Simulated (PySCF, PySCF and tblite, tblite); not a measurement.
# C₅H₆F₃N: a scan of pyramidal angle, part 2 of 4

PySCF and tblite. Atoms count from 0. The steps go on from the part before.

## (9) Shieldings, coordinate held at -37.7: revPBE/pcSseg-1

What the job is given:

```
{"job": {"kind": "nmr", "xc": "revPBE", "basis": "pcSseg-1", "every": 1, "pop": false}, "charge": 0, "multiplicity": 1}
C     -1.398405    -0.183099     2.323467
C     -1.357670    -0.193490     1.002984
C     -0.256839     0.395864     0.217731
N     -0.558187     0.838579    -1.097277
C      0.250671    -0.313087    -1.023018
C      1.732486    -0.240621    -1.315083
F      2.453951    -1.050516    -0.520839
F      2.225908     0.996878    -1.154612
F      2.015089    -0.604650    -2.577443
H     -0.614441     0.264008     2.912222
H     -2.215936    -0.622087     2.867246
H     -2.146326    -0.637394     0.413720
H      0.497091     0.920225     0.806988
H     -0.416510     1.717705    -1.558819
H     -0.191205    -1.249535    -1.349657
```

What it wrote:

```text
coarse grid: 13472 points
cycle   1  E = -547.8871053759  dE =  1.370e+00  |g| = 9.609e-01  |ddm| = 3.572e+00
cycle   2  E = -547.5105495810  dE =  3.766e-01  |g| = 1.810e+00  |ddm| = 1.705e+00
cycle   3  E = -548.0468660270  dE = -5.363e-01  |g| = 1.472e-01  |ddm| = 1.147e+00
cycle   4  E = -548.0513226209  dE = -4.457e-03  |g| = 6.329e-02  |ddm| = 1.847e-01
cycle   5  E = -548.0521444416  dE = -8.218e-04  |g| = 2.040e-02  |ddm| = 6.349e-02
cycle   6  E = -548.0522172521  dE = -7.281e-05  |g| = 9.301e-03  |ddm| = 2.090e-02
cycle   7  E = -548.0522382887  dE = -2.104e-05  |g| = 2.748e-03  |ddm| = 8.743e-03
cycle   8  E = -548.0522400223  dE = -1.734e-06  |g| = 6.766e-04  |ddm| = 2.617e-03
final grid: 134080 points
cycle   9  E = -548.1462159820  dE = -9.438e-05  |g| = 1.198e-02  |ddm| = 5.225e-02
cycle  10  E = -548.1461686899  dE =  4.729e-05  |g| = 1.879e-02  |ddm| = 2.836e-02
cycle  11  E = -548.1462489700  dE = -8.028e-05  |g| = 3.679e-03  |ddm| = 1.873e-02
cycle  12  E = -548.1462519235  dE = -2.954e-06  |g| = 1.005e-03  |ddm| = 3.700e-03
cycle  13  E = -548.1462521761  dE = -2.526e-07  |g| = 2.894e-04  |ddm| = 9.590e-04
cycle  14  E = -548.1462521919  dE = -1.585e-08  |g| = 6.253e-05  |ddm| = 2.522e-04
cycle  15  E = -548.1462521927  dE = -7.813e-10  |g| = 2.119e-05  |ddm| = 7.849e-05
converged SCF energy = -548.1462521927

GIAO shielding tensors (ppm)
atom      isotropic    diamagn.    paramagn.     s11        s22        s33       span
  0 C       62.549     253.018    -190.468    -50.393     76.311    161.730    212.123
  1 C       35.879     250.379    -214.501    -73.298     49.412    131.522    204.821
  2 C      143.154     248.802    -105.647    100.900    124.180    204.382    103.483
  3 N      211.358     321.636    -110.277    123.904    229.335    280.836    156.932
  4 C      143.099     253.494    -110.395    107.606    125.018    196.672     89.067
  5 C       44.767     243.277    -198.510     39.934     45.936     48.429      8.496
  6 F      236.391     474.162    -237.771    143.237    239.168    326.768    183.531
  7 F      260.230     475.459    -215.229    173.352    268.040    339.298    165.947
  8 F      236.502     469.736    -233.235    149.607    232.265    327.634    178.027
  9 H       26.008      31.788      -5.780     22.042     25.661     30.322      8.281
 10 H       26.261      28.172      -1.911     23.054     25.646     30.083      7.029
 11 H       26.093      30.861      -4.768     23.412     24.678     30.190      6.778
 12 H       28.937      33.246      -4.309     22.801     29.809     34.200     11.399
 13 H       28.635      33.670      -5.035     23.513     25.570     36.821     13.309
 14 H       29.466      31.230      -1.764     22.698     28.581     37.120     14.422
```

It took 24 s on 1 thread of Intel Xeon 6975P-C, shared host; peak memory 0.7 GiB.

This run: HOMO -5.82 eV, LUMO -1.03 eV; dipole 1.47 D.

## (10) Shieldings, coordinate held at 50: revPBE/pcSseg-1

What the job is given:

```
{"job": {"kind": "nmr", "xc": "revPBE", "basis": "pcSseg-1", "every": 1, "pop": false}, "charge": 0, "multiplicity": 1}
C     -1.429740    -0.109947     2.278238
C     -1.308066    -0.117021     0.962117
C     -0.151072     0.446075     0.244543
N     -0.304228     1.057571    -1.058126
C      0.335457    -0.228074    -0.996283
C      1.809270    -0.256432    -1.313168
F      2.393171    -1.350844    -0.787466
F      2.479442     0.797392    -0.846745
F      2.038836    -0.314751    -2.635055
H     -0.668519     0.309543     2.913486
H     -2.291946    -0.524864     2.769385
H     -2.084005    -0.540807     0.336781
H      0.591967     0.934459     0.865892
H     -1.246189     1.043346    -1.435250
H     -0.165547    -1.124956    -1.353022
```

What it wrote:

```text
coarse grid: 13472 points
cycle   1  E = -547.9026829501  dE =  1.338e+00  |g| = 9.459e-01  |ddm| = 3.567e+00
cycle   2  E = -547.5518955655  dE =  3.508e-01  |g| = 1.760e+00  |ddm| = 1.756e+00
cycle   3  E = -548.0565244736  dE = -5.046e-01  |g| = 1.583e-01  |ddm| = 1.167e+00
cycle   4  E = -548.0614523239  dE = -4.928e-03  |g| = 7.372e-02  |ddm| = 2.028e-01
cycle   5  E = -548.0624483442  dE = -9.960e-04  |g| = 3.687e-02  |ddm| = 8.609e-02
cycle   6  E = -548.0627810491  dE = -3.327e-04  |g| = 8.767e-03  |ddm| = 3.502e-02
cycle   7  E = -548.0627995962  dE = -1.855e-05  |g| = 2.537e-03  |ddm| = 8.442e-03
cycle   8  E = -548.0628009052  dE = -1.309e-06  |g| = 6.391e-04  |ddm| = 2.407e-03
final grid: 134080 points
cycle   9  E = -548.1563315817  dE = -9.647e-05  |g| = 1.225e-02  |ddm| = 5.753e-02
cycle  10  E = -548.1562856952  dE =  4.589e-05  |g| = 1.902e-02  |ddm| = 2.808e-02
cycle  11  E = -548.1563666708  dE = -8.098e-05  |g| = 3.294e-03  |ddm| = 1.829e-02
cycle  12  E = -548.1563688342  dE = -2.163e-06  |g| = 9.395e-04  |ddm| = 3.370e-03
cycle  13  E = -548.1563690514  dE = -2.173e-07  |g| = 3.195e-04  |ddm| = 9.821e-04
cycle  14  E = -548.1563690730  dE = -2.161e-08  |g| = 7.588e-05  |ddm| = 2.848e-04
cycle  15  E = -548.1563690741  dE = -1.127e-09  |g| = 2.590e-05  |ddm| = 8.583e-05
cycle  16  E = -548.1563690743  dE = -1.219e-10  |g| = 8.611e-06  |ddm| = 2.504e-05
converged SCF energy = -548.1563690743

GIAO shielding tensors (ppm)
atom      isotropic    diamagn.    paramagn.     s11        s22        s33       span
  0 C       62.020     252.602    -190.583    -49.770     75.064    160.765    210.535
  1 C       40.175     253.188    -213.013    -68.432     57.482    131.473    199.905
  2 C      141.126     249.548    -108.422    102.988    128.310    192.078     89.090
  3 N      210.649     318.707    -108.058    133.562    234.250    264.136    130.574
  4 C      142.908     255.285    -112.377    108.096    127.655    192.973     84.878
  5 C       45.930     241.658    -195.729     42.006     47.051     48.732      6.726
  6 F      237.832     473.142    -235.310    148.043    234.223    331.230    183.187
  7 F      258.640     474.357    -215.716    176.276    265.413    334.233    157.957
  8 F      239.814     469.371    -229.557    152.419    237.174    329.849    177.430
  9 H       25.958      31.548      -5.590     22.048     25.522     30.303      8.255
 10 H       26.297      28.451      -2.154     22.956     25.686     30.248      7.292
 11 H       26.440      32.043      -5.603     23.809     25.102     30.409      6.600
 12 H       29.235      32.861      -3.627     22.817     29.614     35.273     12.457
 13 H       31.003      32.935      -1.932     25.186     25.657     42.167     16.980
 14 H       29.536      32.610      -3.075     23.550     29.093     35.965     12.415
```

Wall time 25 s (1 thread of Intel Xeon 6975P-C, shared host); peak memory 0.7 GiB.

Key values: HOMO -6.01 eV, LUMO -1.22 eV; dipole 3.14 D.

## (11) Shieldings, coordinate held at 18.6: revPBE/pcSseg-1

What the job is given:

```
{"job": {"kind": "nmr", "xc": "revPBE", "basis": "pcSseg-1", "every": 1, "pop": false}, "charge": 0, "multiplicity": 1}
C     -1.402528    -0.171812     2.305056
C     -1.340365    -0.144852     0.985266
C     -0.211952     0.447676     0.234465
N     -0.385418     0.941574    -1.073482
C      0.299210    -0.270751    -1.001196
C      1.783757    -0.265085    -1.304644
F      2.429174    -1.241681    -0.641716
F      2.383924     0.883807    -0.980533
F      2.030428    -0.475860    -2.610350
H     -0.613412     0.236122     2.914493
H     -2.237758    -0.604219     2.827261
H     -2.137553    -0.554623     0.379452
H      0.522771     0.964977     0.851463
H     -0.959848     1.490364    -1.666827
H     -0.160217    -1.214339    -1.304291
```

What it wrote:

```text
coarse grid: 13472 points
cycle   1  E = -547.8774920213  dE =  1.398e+00  |g| = 9.546e-01  |ddm| = 3.585e+00
cycle   2  E = -547.5147860129  dE =  3.627e-01  |g| = 1.783e+00  |ddm| = 1.738e+00
cycle   3  E = -548.0347203575  dE = -5.199e-01  |g| = 1.528e-01  |ddm| = 1.164e+00
cycle   4  E = -548.0395793243  dE = -4.859e-03  |g| = 6.356e-02  |ddm| = 1.973e-01
cycle   5  E = -548.0402904419  dE = -7.111e-04  |g| = 3.071e-02  |ddm| = 7.022e-02
cycle   6  E = -548.0405106923  dE = -2.203e-04  |g| = 8.853e-03  |ddm| = 3.029e-02
cycle   7  E = -548.0405302160  dE = -1.952e-05  |g| = 2.437e-03  |ddm| = 8.253e-03
cycle   8  E = -548.0405313995  dE = -1.184e-06  |g| = 6.783e-04  |ddm| = 2.476e-03
final grid: 134080 points
cycle   9  E = -548.1355192514  dE = -9.822e-05  |g| = 1.200e-02  |ddm| = 5.271e-02
cycle  10  E = -548.1354724212  dE =  4.683e-05  |g| = 1.908e-02  |ddm| = 2.886e-02
cycle  11  E = -548.1355524501  dE = -8.003e-05  |g| = 3.263e-03  |ddm| = 1.862e-02
cycle  12  E = -548.1355546155  dE = -2.165e-06  |g| = 9.738e-04  |ddm| = 3.369e-03
cycle  13  E = -548.1355548532  dE = -2.376e-07  |g| = 3.206e-04  |ddm| = 1.002e-03
cycle  14  E = -548.1355548741  dE = -2.090e-08  |g| = 6.793e-05  |ddm| = 2.765e-04
cycle  15  E = -548.1355548749  dE = -8.724e-10  |g| = 2.202e-05  |ddm| = 8.159e-05
converged SCF energy = -548.1355548749

GIAO shielding tensors (ppm)
atom      isotropic    diamagn.    paramagn.     s11        s22        s33       span
  0 C       62.038     252.922    -190.884    -51.949     75.391    162.672    214.620
  1 C       37.503     251.291    -213.788    -71.449     51.182    132.776    204.225
  2 C      140.982     247.935    -106.954     99.090    121.065    202.789    103.699
  3 N      219.287     323.238    -103.951    123.978    223.069    310.814    186.837
  4 C      143.447     252.998    -109.551    104.873    123.889    201.580     96.707
  5 C       45.563     242.688    -197.125     42.725     46.286     47.678      4.953
  6 F      242.860     473.329    -230.468    151.470    246.362    330.749    179.279
  7 F      260.506     474.190    -213.684    175.063    267.356    339.099    164.036
  8 F      240.657     469.649    -228.992    152.831    237.776    331.364    178.533
  9 H       25.933      31.589      -5.656     21.974     25.620     30.205      8.231
 10 H       26.247      28.275      -2.028     22.922     25.732     30.088      7.167
 11 H       26.129      31.193      -5.064     23.440     24.978     29.970      6.529
 12 H       28.765      32.356      -3.591     22.044     29.347     34.905     12.861
 13 H       27.548      34.311      -6.764     22.610     24.613     35.420     12.810
 14 H       29.157      31.456      -2.299     22.795     28.501     36.173     13.378
```

Run time: 24 s. Hardware: 1 thread of Intel Xeon 6975P-C, shared host; peak memory 0.71 GiB.

This run: HOMO -5.52 eV, LUMO -1.08 eV; dipole 2.66 D.

## (12) Shieldings, coordinate held at -18.8: revPBE/pcSseg-1

What the job is given:

```
{"job": {"kind": "nmr", "xc": "revPBE", "basis": "pcSseg-1", "every": 1, "pop": false}, "charge": 0, "multiplicity": 1}
C     -1.403035    -0.183230     2.319685
C     -1.349268    -0.183550     0.999604
C     -0.231266     0.400288     0.230224
N     -0.485492     0.884430    -1.066875
C      0.264015    -0.290787    -1.028200
C      1.754609    -0.252152    -1.311985
F      2.450173    -1.081197    -0.513701
F      2.277774     0.970635    -1.147938
F      2.035250    -0.624564    -2.573273
H     -0.615287     0.244483     2.917665
H     -2.232936    -0.610775     2.854100
H     -2.142322    -0.609429     0.402206
H      0.530423     0.889944     0.842428
H     -0.658338     1.696936    -1.609137
H     -0.187215    -1.219840    -1.373290
```

What it wrote:

```text
coarse grid: 13472 points
cycle   1  E = -547.8762089088  dE =  1.398e+00  |g| = 9.606e-01  |ddm| = 3.582e+00
cycle   2  E = -547.5009858256  dE =  3.752e-01  |g| = 1.808e+00  |ddm| = 1.686e+00
cycle   3  E = -548.0356292027  dE = -5.346e-01  |g| = 1.483e-01  |ddm| = 1.145e+00
cycle   4  E = -548.0402704512  dE = -4.641e-03  |g| = 6.077e-02  |ddm| = 1.899e-01
cycle   5  E = -548.0410073155  dE = -7.369e-04  |g| = 2.105e-02  |ddm| = 6.058e-02
cycle   6  E = -548.0410884473  dE = -8.113e-05  |g| = 8.901e-03  |ddm| = 2.123e-02
cycle   7  E = -548.0411076959  dE = -1.925e-05  |g| = 2.689e-03  |ddm| = 8.435e-03
cycle   8  E = -548.0411093185  dE = -1.623e-06  |g| = 6.980e-04  |ddm| = 2.661e-03
final grid: 134080 points
cycle   9  E = -548.1352620733  dE = -9.510e-05  |g| = 1.172e-02  |ddm| = 5.191e-02
cycle  10  E = -548.1352174423  dE =  4.463e-05  |g| = 1.834e-02  |ddm| = 2.811e-02
cycle  11  E = -548.1352937632  dE = -7.632e-05  |g| = 3.576e-03  |ddm| = 1.841e-02
cycle  12  E = -548.1352965282  dE = -2.765e-06  |g| = 9.806e-04  |ddm| = 3.622e-03
cycle  13  E = -548.1352967697  dE = -2.415e-07  |g| = 2.904e-04  |ddm| = 9.555e-04
cycle  14  E = -548.1352967855  dE = -1.584e-08  |g| = 6.290e-05  |ddm| = 2.516e-04
cycle  15  E = -548.1352967863  dE = -7.833e-10  |g| = 2.089e-05  |ddm| = 7.851e-05
converged SCF energy = -548.1352967863

GIAO shielding tensors (ppm)
atom      isotropic    diamagn.    paramagn.     s11        s22        s33       span
  0 C       62.163     252.993    -190.830    -51.773     75.871    162.391    214.165
  1 C       35.614     250.511    -214.897    -73.408     49.604    130.647    204.055
  2 C      142.181     247.923    -105.742     99.294    121.629    205.621    106.327
  3 N      216.741     323.378    -106.637    119.174    219.872    311.176    192.002
  4 C      142.581     252.768    -110.186    104.907    123.154    199.683     94.776
  5 C       44.837     243.129    -198.292     41.371     45.278     47.860      6.489
  6 F      238.761     474.034    -235.273    146.328    242.129    327.826    181.498
  7 F      259.080     474.738    -215.658    172.434    267.280    337.525    165.091
  8 F      237.741     469.740    -231.999    150.578    233.629    329.015    178.437
  9 H       25.965      31.690      -5.725     21.983     25.665     30.248      8.265
 10 H       26.249      28.176      -1.928     22.985     25.702     30.059      7.073
 11 H       26.082      30.929      -4.847     23.388     24.858     30.000      6.612
 12 H       28.776      32.702      -3.926     22.435     29.523     34.369     11.934
 13 H       27.317      34.330      -7.013     22.756     24.780     34.414     11.658
 14 H       29.188      31.106      -1.918     22.446     28.442     36.677     14.232
```

Run time: 24 s. Hardware: 1 thread of Intel Xeon 6975P-C, shared host; peak memory 0.71 GiB.

In short: HOMO -5.56 eV, LUMO -1.03 eV; dipole 1.97 D.

## (13) Shieldings, coordinate held at -49.9: revPBE/pcSseg-1

What the job is given:

```
{"job": {"kind": "nmr", "xc": "revPBE", "basis": "pcSseg-1", "every": 1, "pop": false}, "charge": 0, "multiplicity": 1}
C     -1.392159    -0.183568     2.320556
C     -1.363802    -0.207489     0.999799
C     -0.282421     0.394066     0.198069
N     -0.618014     0.823488    -1.143484
C      0.234609    -0.323955    -1.006906
C      1.704338    -0.226769    -1.324065
F      2.445932    -1.024004    -0.536679
F      2.180474     1.019010    -1.165513
F      1.978875    -0.584417    -2.587858
H     -0.612861     0.285495     2.898500
H     -2.194751    -0.635377     2.875974
H     -2.149152    -0.673475     0.423364
H      0.442582     0.972393     0.767218
H     -0.153242     1.671229    -1.452539
H     -0.197200    -1.274240    -1.301297
```

What it wrote:

```text
coarse grid: 13472 points
cycle   1  E = -547.8993330590  dE =  1.337e+00  |g| = 9.561e-01  |ddm| = 3.559e+00
cycle   2  E = -547.5291394568  dE =  3.702e-01  |g| = 1.798e+00  |ddm| = 1.704e+00
cycle   3  E = -548.0574946474  dE = -5.284e-01  |g| = 1.458e-01  |ddm| = 1.138e+00
cycle   4  E = -548.0617055831  dE = -4.211e-03  |g| = 6.665e-02  |ddm| = 1.796e-01
cycle   5  E = -548.0626086951  dE = -9.031e-04  |g| = 2.327e-02  |ddm| = 6.963e-02
cycle   6  E = -548.0627109277  dE = -1.022e-04  |g| = 9.955e-03  |ddm| = 2.375e-02
cycle   7  E = -548.0627353690  dE = -2.444e-05  |g| = 2.863e-03  |ddm| = 9.239e-03
cycle   8  E = -548.0627372051  dE = -1.836e-06  |g| = 7.052e-04  |ddm| = 2.614e-03
final grid: 134080 points
cycle   9  E = -548.1562875258  dE = -9.981e-05  |g| = 1.145e-02  |ddm| = 5.175e-02
cycle  10  E = -548.1562480239  dE =  3.950e-05  |g| = 1.740e-02  |ddm| = 2.621e-02
cycle  11  E = -548.1563180711  dE = -7.005e-05  |g| = 3.587e-03  |ddm| = 1.734e-02
cycle  12  E = -548.1563207992  dE = -2.728e-06  |g| = 9.799e-04  |ddm| = 3.576e-03
cycle  13  E = -548.1563210409  dE = -2.418e-07  |g| = 2.867e-04  |ddm| = 9.347e-04
cycle  14  E = -548.1563210562  dE = -1.525e-08  |g| = 6.294e-05  |ddm| = 2.387e-04
cycle  15  E = -548.1563210570  dE = -7.801e-10  |g| = 2.173e-05  |ddm| = 7.492e-05
converged SCF energy = -548.1563210570

GIAO shielding tensors (ppm)
atom      isotropic    diamagn.    paramagn.     s11        s22        s33       span
  0 C       62.801     253.027    -190.226    -48.883     76.538    160.748    209.631
  1 C       37.479     250.414    -212.935    -72.359     49.779    135.018    207.377
  2 C      142.586     250.015    -107.429    101.965    128.182    197.611     95.647
  3 N      211.417     319.473    -108.056    139.287    229.629    265.334    126.047
  4 C      142.748     254.430    -111.681    110.209    128.688    189.348     79.139
  5 C       44.797     243.485    -198.688     39.092     46.778     48.520      9.428
  6 F      236.054     474.279    -238.225    143.301    237.953    326.907    183.606
  7 F      262.761     475.934    -213.173    174.995    272.495    340.792    165.797
  8 F      236.817     469.682    -232.866    149.944    233.855    326.651    176.707
  9 H       26.052      31.873      -5.821     22.112     25.654     30.389      8.278
 10 H       26.268      28.191      -1.924     23.109     25.576     30.117      7.007
 11 H       26.129      30.834      -4.704     23.481     24.530     30.376      6.895
 12 H       29.159      33.892      -4.733     23.202     30.102     34.174     10.972
 13 H       30.370      33.099      -2.729     24.208     26.827     40.076     15.868
 14 H       29.733      31.497      -1.765     23.260     28.719     37.220     13.960
```

Run time: 24 s. Hardware: 1 thread of Intel Xeon 6975P-C, shared host; peak memory 0.71 GiB.

In short: HOMO -6.14 eV, LUMO -1.05 eV; dipole 1.22 D.

(Continued in part 3 of 4.)
